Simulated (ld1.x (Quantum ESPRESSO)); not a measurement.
# A PAW potential for gadolinium, from input to tests

Task: generate the file, and judge it by its errors in other configurations, its logarithmic derivatives, its ghosts and its cutoff.

Method: ld1.x (Quantum ESPRESSO) 7.5, PBEsol, scalar-relativistic.

**1. Starting point**

The settings as typed:

* element: gadolinium (Gd, Z = 64)
* type: PAW
* frozen core: [Kr] 4d10
* valence charge: 18
* reference configuration: 4f7 5s2 5p6 5d1 6s2 6p0
* partial waves: 5s (bound): rcut 2.15, rcutus 2.55 bohr; 6s (bound): rcut 2.15, rcutus 2.55 bohr; 5p (bound): rcut 2.05, rcutus 2.20 bohr; 6p (bound, empty): rcut 2.05, rcutus 2.20 bohr; 5d (bound): rcut 2.55, rcutus 3.40 bohr; 5d channel at 0.45 Ry: rcut 2.55, rcutus 3.40 bohr; 4f (bound): rcut 0.80, rcutus 1.15 bohr; 4f channel at -0.2 Ry: rcut 0.80, rcutus 1.15 bohr
* local potential: all-electron potential smoothed inside 1.35 bohr (lloc = -1)
* core correction: not asked for
* augmentation charge: PSQ, radius 0.65 bohr

The nodes and maxima of the atom's own shells, from an earlier all-electron run, set the scale for the radii.

All-electron outer shells of the reference configuration (PBEsol, scalar-relativistic, ld1.x):

```json
{"shell": "4p", "level (eV)": "-276.08", "outermost node (bohr)": "0.29", "outermost maximum (bohr)": "0.54"}
{"shell": "4d", "level (eV)": "-147.59", "outermost node (bohr)": "0.27", "outermost maximum (bohr)": "0.56"}
{"shell": "5s", "level (eV)": "-49.77", "outermost node (bohr)": "0.65", "outermost maximum (bohr)": "1.20"}
{"shell": "5p", "level (eV)": "-27.28", "outermost node (bohr)": "0.70", "outermost maximum (bohr)": "1.35"}
{"shell": "4f", "level (eV)": "-8.73", "outermost node (bohr)": "–", "outermost maximum (bohr)": "0.56"}
{"shell": "6s", "level (eV)": "-4.15", "outermost node (bohr)": "1.60", "outermost maximum (bohr)": "3.37"}
{"shell": "5d", "level (eV)": "-2.56", "outermost node (bohr)": "0.79", "outermost maximum (bohr)": "1.97"}
{"shell": "6p", "level (eV)": "-1.31", "outermost node (bohr)": "1.92", "outermost maximum (bohr)": "4.55"}
```

**2. Generation**

Gd.in reads:

```
 &input
   title='Gd', zed=64., rel=1, dft='PBESOL', iswitch=3,
   config='[Xe] 4f7 5d1 6s2 6p0',
   nld=4, rlderiv=3.70, eminld=-6.0, emaxld=5.0, deld=0.02
 /
 &inputp
   pseudotype=3, lpaw=.true., tm=.true., lloc=-1, rcloc=1.35,
   nlcc=.false.,
   which_augfun='PSQ', rmatch_augfun=0.65,
   file_pseudopw='Gd.UPF', file_wfcaegen='ae.wfc', file_wfcncgen='nc.wfc', file_beta='beta', file_chi='chi', file_wfcusgen='us.wfc'
 /
8
5S  1  0   2.00   0.00  2.15  2.55  0.0
6S  2  0   2.00   0.00  2.15  2.55  0.0
5P  2  1   6.00   0.00  2.05  2.20  0.0
6P  3  1   0.00   0.00  2.05  2.20  0.0
5D  3  2   1.00   0.00  2.55  3.40  0.0
5D  3  2   0.00   0.45  2.55  3.40  0.0
4F  4  3   7.00   0.00  0.80  1.15  0.0
4F  4  3   0.00  -0.20  0.80  1.15  0.0
 &test
   configts(1)='4f7 5s2 5p6 5d1 6s2 6p0'
 /
```

Started as:

```
ld1.x < Gd.in > Gd.out
```

Output in Gd.out (without the banner and most projector matrices):

```text
     Program LD1 v.7.5
     --------------------------- All-electron run ----------------------------

     Gd
     scalar relativistic calculation

     atomic number is 64.00
     dft =PBESOL   lsd =0 sic =0 latt =0  beta=0.20 tr2=1.0E-14
     Exchange-correlation= PBESOL
                           (   1   4  10   8   0   0   0)
     mesh =1263 r(mesh) = 101.10069 a.u. xmin = -7.00 dx = 0.01250
     1 Ry =  13.60569312 eV, c = 137.03599908

     n l     nl                  e(Ry)          e(Ha)          e(eV)
     1 0     1S 1( 2.00)     -3681.1082     -1840.5541    -50084.0283
     2 0     2S 1( 2.00)      -607.8238      -303.9119     -8269.8645
     2 1     2P 1( 6.00)      -540.9448      -270.4724     -7359.9289
     3 0     3S 1( 2.00)      -134.7338       -67.3669     -1833.1461
     3 1     3P 1( 6.00)      -114.0191       -57.0095     -1551.3088
     4 0     4S 1( 2.00)       -27.1206       -13.5603      -368.9943
     4 1     4P 1( 6.00)       -20.2917       -10.1458      -276.0820
     3 2     3D 1(10.00)       -86.6671       -43.3336     -1179.1664
     5 0     5S 1( 2.00)        -3.6577        -1.8288       -49.7655
     5 1     5P 1( 6.00)        -2.0047        -1.0023       -27.2750
     4 2     4D 1(10.00)       -10.8480        -5.4240      -147.5952
     4 3     4F 1( 7.00)        -0.6418        -0.3209        -8.7323
     5 2     5D 1( 1.00)        -0.1878        -0.0939        -2.5545
     6 0     6S 1( 2.00)        -0.3049        -0.1525        -4.1484
     6 1     6P 1( 0.00)        -0.0966        -0.0483        -1.3144

     final scf error:  9.2E-15 reached in  33 iterations

     Etot =  -22534.555288 Ry,  -11267.277644 Ha, -306598.243909 eV

     Ekin =   24197.859601 Ry,   12098.929801 Ha,  329228.651965 eV
     Encl =  -54979.479472 Ry,  -27489.739736 Ha, -748033.925757 eV
     Eh   =    8736.374038 Ry,    4368.187019 Ha,  118864.424166 eV
     Exc  =    -489.309455 Ry,    -244.654727 Ha,   -6657.394283 eV

     normalization and overlap integrals

     s(1S/1S) =  1.000000  <r> =   0.0219  <r2> =    0.0007  r(max) =   0.0140
     s(2S/2S) =  1.000000  <r> =   0.0933  <r2> =    0.0103  r(max) =   0.0794
     s(2P/2P) =  1.000000  <r> =   0.0824  <r2> =    0.0083  r(max) =   0.0642
     s(3S/3S) =  1.000000  <r> =   0.2445  <r2> =    0.0683  r(max) =   0.2239
     s(3P/3P) =  1.000000  <r> =   0.2431  <r2> =    0.0685  r(max) =   0.2212
     s(4S/4S) =  1.000000  <r> =   0.5529  <r2> =    0.3451  r(max) =   0.5174
     s(4P/4P) =  1.000000  <r> =   0.5853  <r2> =    0.3896  r(max) =   0.5372
     s(3D/3D) =  1.000000  <r> =   0.2212  <r2> =    0.0575  r(max) =   0.1811
     s(5S/5S) =  1.000000  <r> =   1.3320  <r2> =    1.9961  r(max) =   1.1956
     s(5P/5P) =  1.000000  <r> =   1.5610  <r2> =    2.7705  r(max) =   1.3547
     s(4D/4D) =  1.000000  <r> =   0.6361  <r2> =    0.4694  r(max) =   0.5577
     s(4F/4F) =  1.000000  <r> =   0.8660  <r2> =    0.9897  r(max) =   0.5647
     s(5D/5D) =  1.000000  <r> =   2.8391  <r2> =    9.9858  r(max) =   1.9711
     s(6S/6S) =  1.000000  <r> =   3.9712  <r2> =   17.9125  r(max) =   3.3741
     s(6P/6P) =  1.000000  <r> =   5.5753  <r2> =   35.9320  r(max) =   4.5545

     ------------------------ End of All-electron run ------------------------

     --------------------- Generating PAW atomic setup --------------------

      Generating local potential from pseudized AE potential:
      Matching radius rcloc =   1.3500

      Local pseudo, rcloc= 1.338 Estimated cut-off energy=    13.87 Ry

      Computing core charge for PAW:

       r > 0.83 : true rho core
       r < 0.83 : rho core = a sin(br)/r    a=  39.25  b=   3.19

      Integrated core pseudo-charge :  13.60
      Wfc-us  5S rcutus= 2.563  Estimated cut-off energy=     8.79 Ry
      Wfc-us  6S rcutus= 2.563  Estimated cut-off energy=    17.92 Ry
      Wfc-us  5P rcutus= 2.206  Estimated cut-off energy=    17.21 Ry
      Wfc-us  6P rcutus= 2.206  Estimated cut-off energy=    30.25 Ry
      Wfc-us  5D rcutus= 3.374  Estimated cut-off energy=    10.14 Ry
      Wfc-us  5D rcutus= 3.374  Estimated cut-off energy=    17.30 Ry
      Wfc-us  4F rcutus= 1.152  Estimated cut-off energy=   119.13 Ry
      Wfc-us  4F rcutus= 1.152  Estimated cut-off energy=   122.57 Ry

     Required augmentation: PSQ   radius:    0.650000

     Q pseudized with Bessel functions
     Expected ecutrho=    1227.2495 due to l1=  3   l2=  3

     Estimated PAW energy = -675.281301 Ryd

     The PAW screened D coefficients
     6.30495     7.52555     0.00000     0.00000     0.00000     0.00000
     0.00000     0.00000
     7.52555     6.72476     0.00000     0.00000     0.00000     0.00000
     0.00000     0.00000
     0.00000     0.00000     2.84497     1.15986     0.00000     0.00000
     0.00000     0.00000
     0.00000     0.00000     1.15986     0.40811     0.00000     0.00000
     0.00000     0.00000
     0.00000     0.00000     0.00000     0.00000    -0.02693     0.15696
     0.00000     0.00000
     0.00000     0.00000     0.00000     0.00000     0.15696     0.17774
     0.00000     0.00000
     0.00000     0.00000     0.00000     0.00000     0.00000     0.00000
    -3.92643    -2.17857
     0.00000     0.00000     0.00000     0.00000     0.00000     0.00000
    -2.17857    -1.20588

     The PAW descreened D coefficients (US)
     3.93594     0.42825     0.00000     0.00000     0.00000     0.00000
     0.00000     0.00000
     0.42825    -1.16331     0.00000     0.00000     0.00000     0.00000
     0.00000     0.00000
     0.00000     0.00000     2.18378     0.11493     0.00000     0.00000
     0.00000     0.00000
     0.00000     0.00000     0.11493    -0.29640     0.00000     0.00000
     0.00000     0.00000
     0.00000     0.00000     0.00000     0.00000     1.38986     0.95009
     0.00000     0.00000
     0.00000     0.00000     0.00000     0.00000     0.95009     0.35968
     0.00000     0.00000
     0.00000     0.00000     0.00000     0.00000     0.00000     0.00000
     7.78484     4.66020
     0.00000     0.00000     0.00000     0.00000     0.00000     0.00000
     4.66020     2.78770

     ------------------- End of pseudopotential generation -------------------

     [... the all-electron block is printed once more ...]


     Computing logarithmic derivative in   3.70575
     Message from routine run_pseudo:
     Warning: convergence not achieved
     Computing logarithmic derivative in   3.70575
     Computing the partial wave expansion
     R is outside the sphere for l=    0 j= 0.00
     R is outside the sphere for l=    0 j= 0.00
     R is outside the sphere for l=    1 j= 0.00
     R is outside the sphere for l=    1 j= 0.00
     R is outside the sphere for l=    2 j= 0.00
     R is outside the sphere for l=    2 j= 0.00
     R is outside the sphere for l=    3 j= 0.00
     R is outside the sphere for l=    3 j= 0.00

     ---------------------- Testing the pseudopotential ----------------------

     Gd
     scalar relativistic calculation

     atomic number is 64.00   valence charge is 18.00
     dft = SLA  PW   PSX  PSC   lsd =0 sic =0 latt =0  beta=0.20 tr2=1.0E-14
     mesh =1263 r(mesh) = 101.10069 xmin = -7.00 dx = 0.01250

     n l     nl             e AE (Ry)        e PS (Ry)    De AE-PS (Ry)
     4 3     4F   1( 7.00)       -0.64181       -0.64178       -0.00003
     1 0     5S   1( 2.00)       -3.65769       -3.65769       -0.00001
     2 1     5P   1( 6.00)       -2.00468       -2.00467       -0.00000
     3 2     5D   1( 1.00)       -0.18776       -0.18776        0.00000
     2 0     6S   1( 2.00)       -0.30490       -0.30490       -0.00000
     3 1     6P   1( 0.00)       -0.09660       -0.09660        0.00000

     eps = 2.3E-11  iter =201

     Etot =  -22534.555288 Ry,  -11267.277644 Ha, -306598.243909 eV
     Etotps =  -675.281301 Ry,    -337.640651 Ha,   -9187.670158 eV

     Ekin =     423.353392 Ry,     211.676696 Ha,    5760.016329 eV
     Encl =    -812.853261 Ry,    -406.426631 Ha,  -11059.432024 eV
     Ehrt =     203.528095 Ry,     101.764048 Ha,    2769.140806 eV
     Ecxc =    -489.309527 Ry,    -244.654764 Ha,   -6657.395269 eV

     ---------------------- End of pseudopotential test ----------------------
```

Run time: 5.2 s. Hardware: 1 thread, shared host. This counts the later configuration tests of the new file too.

Partial waves on a coarse radial grid (AE all-electron, PS pseudo):

```csv
r (bohr),4f AE,4f PS,5d AE,5d PS
0.170,0.2799,0.0093,0.1535,0.0009
0.340,0.8380,0.1180,-0.1549,0.0070
0.510,1.0721,0.4034,-0.2580,0.0226
0.680,1.0498,0.7279,-0.1285,0.0508
0.850,0.9284,0.8642,0.0706,0.0927
1.020,0.7876,0.7871,0.2553,0.1474
1.190,0.6565,0.6565,0.3995,0.2120
1.360,0.5430,0.5430,0.5011,0.2823
1.530,0.4478,0.4478,0.5664,0.3531
1.700,0.3691,0.3691,0.6032,0.4189
1.870,0.3046,0.3046,0.6189,0.4750
2.040,0.2519,0.2519,0.6196,0.5179
2.210,0.2088,0.2088,0.6100,0.5457
2.380,0.1737,0.1737,0.5936,0.5581
2.550,0.1449,0.1449,0.5730,0.5567
2.720,0.1214,0.1214,0.5500,0.5445
2.890,0.1020,0.1020,0.5258,0.5248
3.060,0.0860,0.0860,0.5011,0.5012
3.230,0.0728,0.0728,0.4763,0.4763
3.400,0.0617,0.0617,0.4517,0.4517
3.570,0.0525,0.0525,0.4276,0.4276
3.740,0.0447,0.0447,0.4041,0.4041
3.910,0.0382,0.0382,0.3812,0.3812
4.080,0.0326,0.0326,0.3590,0.3590
4.250,0.0279,0.0279,0.3377,0.3377
4.420,0.0239,0.0239,0.3171,0.3171
```

**3. Configuration tests**

Gd.test.in reads:

```
 &input
   title='Gd', zed=64., rel=1, dft='PBESOL', iswitch=2,
   config='[Xe] 4f7 5d1 6s2 6p0'
 /
 &test
   file_pseudo='Gd.UPF', nconf=8,
   configts(1)='4f7 5s2 5p6 5d1 6s2 6p0',
   configts(2)='4f7 5s2 5p6 5d1 6s1 6p0',
   configts(3)='4f7 5s2 5p6 5d1 6s0 6p0',
   configts(4)='4f7 5s2 5p6 5d0 6s0 6p0',
   configts(5)='4f8 5s2 5p6 5d1 6s0 6p0',
   configts(6)='4f7 5s2 5p6 5d1 6s0 6p2',
   configts(7)='4f6 5s2 5p6 5d2 6s1 6p0',
   configts(8)='4f7 5s2 5p6 5d1 6s1.5 6p0'
 /
```

Started as:

```
ld1.x < Gd.test.in > Gd.test.out
```

Gd.test.out, the pseudopotential blocks, each with the warnings that came before it, shortened:

```text
     Warning: convergence not achieved
     ---------------------- Testing the pseudopotential ----------------------

     Gd
     scalar relativistic calculation

     atomic number is 64.00   valence charge is 18.00
     dft =SLA  PW   PSX  PSC   lsd =0 sic =0 latt =0  beta=0.20 tr2=1.0E-14
     mesh =1263 r(mesh) = 101.10069 xmin = -7.00 dx = 0.01250

     n l     nl             e AE (Ry)        e PS (Ry)    De AE-PS (Ry)
     4 3     4F   1( 7.00)       -0.64181       -0.64178       -0.00003
     1 0     5S   1( 2.00)       -3.65769       -3.65769       -0.00001
     2 1     5P   1( 6.00)       -2.00468       -2.00467       -0.00000
     3 2     5D   1( 1.00)       -0.18776       -0.18776        0.00000
     2 0     6S   1( 2.00)       -0.30490       -0.30490       -0.00000
     3 1     6P   1( 0.00)       -0.09660       -0.09660        0.00000

     eps = 1.8E-10  iter =201

     Etot =  -22534.555288 Ry,  -11267.277644 Ha, -306598.243910 eV
     Etotps =  -675.281301 Ry,    -337.640651 Ha,   -9187.670158 eV

     Ekin =     423.353392 Ry,     211.676696 Ha,    5760.016328 eV
     Encl =    -812.853261 Ry,    -406.426630 Ha,  -11059.432023 eV
     Ehrt =     203.528095 Ry,     101.764048 Ha,    2769.140806 eV
     Ecxc =    -489.309527 Ry,    -244.654764 Ha,   -6657.395269 eV

     ---------------------- End of pseudopotential test ----------------------

     Warning: convergence not achieved
     ---------------------- Testing the pseudopotential ----------------------

     Gd
     [...]
     n l     nl             e AE (Ry)        e PS (Ry)    De AE-PS (Ry)
     4 3     4F   1( 7.00)       -1.10870       -1.10712       -0.00159
     1 0     5S   1( 2.00)       -4.12513       -4.12509       -0.00004
     2 1     5P   1( 6.00)       -2.47143       -2.47153        0.00010
     3 2     5D   1( 1.00)       -0.61987       -0.62016        0.00029
     2 0     6S   1( 1.00)       -0.68328       -0.68331        0.00003
     3 1     6P   1( 0.00)       -0.41955       -0.41990        0.00035

     eps = 4.0E-12  iter =201

     Etot =  -22534.064788 Ry,  -11267.032394 Ha, -306591.570324 eV
     Etotps =  -674.790608 Ry,    -337.395304 Ha,   -9180.993935 eV
     dEtot_ae =       0.490500 Ry
     dEtot_ps =       0.490693 Ry,   Delta E=      -0.000194 Ry

     [...]
     ---------------------- End of pseudopotential test ----------------------
```

6 tests gave no usable energy difference (4f7 5s2 5p6 5d1 6s0 6p0; 4f7 5s2 5p6 5d0 6s0 6p0; 4f8 5s2 5p6 5d1 6s0 6p0; 4f7 5s2 5p6 5d1 6s0 6p2; others); the test run stopped with "negative rho".

Energies count from the reference configuration 4f7 5s2 5p6 5d1 6s2 6p0; the error is all-electron less pseudo. A star marks tests that logged a warning. The frozen-core shift comes from a second all-electron run, not shown, with the core orbitals held at their reference shape; it is that run's ΔE less the relaxed one.

```tsv
valence configuration	charge	ΔE all-electron (eV)	error AE − PS (meV)	frozen-core shift (meV)
4f7 5s2 5p6 5d1 6s1 6p0 *	+1	6.674	-2.6	+1.9
```

**4. Logarithmic derivatives**

Taken from the files of the generation run. The phase is arctan(r·u′/u) with u = r·R, unwrapped, with energies in Ry. A pole is an energy at which the radial function vanishes at the test radius. The pseudo phase is shifted by a multiple of π to meet the all-electron one at the reference energy. Levels narrower than the energy grid can be missing from the poles. Left out: s, p, d, where the overlap operator is not positive , so their phases aren't trusted. The last column is the largest difference on the grid between −1 and +1 Ry.

```tsv
channel	radius (bohr)	reference (Ry)	poles AE	poles PS	window around the reference with phases within 0.05 rad (Ry)	largest difference near zero (rad)
f	3.71	-0.64	-0.63, 2.08	-0.63, 2.08	the whole range	0.000
```

Phases (rad) along the scan:

| E (Ry) | f AE | f PS |
| --- | --- | --- |
| -6.00 | 1.464 | 1.464 |
| -5.48 | 1.460 | 1.460 |
| -4.96 | 1.454 | 1.454 |
| -4.44 | 1.448 | 1.448 |
| -3.92 | 1.441 | 1.441 |
| -3.40 | 1.433 | 1.433 |
| -2.88 | 1.422 | 1.422 |
| -2.36 | 1.409 | 1.409 |
| -1.84 | 1.392 | 1.392 |
| -1.32 | 1.367 | 1.367 |
| -0.80 | 1.321 | 1.321 |
| -0.28 | -1.863 | -1.863 |
| 0.24 | -2.007 | -2.007 |
| 0.76 | -2.637 | -2.638 |
| 1.28 | -4.297 | -4.298 |
| 1.80 | -4.634 | -4.634 |
| 2.32 | -4.766 | -4.766 |
| 2.84 | -4.896 | -4.897 |
| 3.36 | -5.287 | -5.295 |
| 3.88 | -7.304 | -7.313 |
| 4.40 | -7.683 | -7.685 |
| 4.92 | -7.784 | -7.785 |

**5. Plane-wave convergence, by spherical Bessel functions**

A separate test, outside the generator: the pseudo-atom's Hamiltonian at the reference potential is diagonalised in spherical Bessel functions j_l(qr) that vanish at 20 bohr, with q² up to the cutoff.

No cutoffs are read. The overlap operator is not positive in s, p, d (lowest eigenvalue -0.505), so the test is not defined there. The ghost test is not conclusive.

**6. Outcome**

| quantity | value |
| --- | --- |
| cutoffs | not determined |
| bound ghosts | not determined |
| largest test error (AE − PS) | -2.6 meV, for 4f7 5s2 5p6 5d1 6s1 6p0 (one of 2 tests with a warning) (6 tests unsolved) |
| largest phase difference near zero energy, channels read | 0.000 rad |
| lowest eigenvalue of the overlap (Bessel basis) | -0.505 (d) |
| density cutoff estimated by the generator | 1227 Ry |

What this shows: The overlap operator is not positive definite in s, p, d, so a plane-wave run would break down once the basis is large enough. The worst unpolarised test, 4f7 5s2 5p6 5d1 6s1 6p0, is off by 2.6 meV on 6.7 eV; by total energies transferability rates as very good where solved. Freezing the core accounts for most of it. The test run broke off, so later configurations gave nothing; the verdict rests on few tests. No cutoffs are read. Ghosts could not be judged. Near zero energy the phases of the channels with partial waves that could be evaluated agree within 0.001 rad. These are tests on the free atom; a crystal test is still owed.
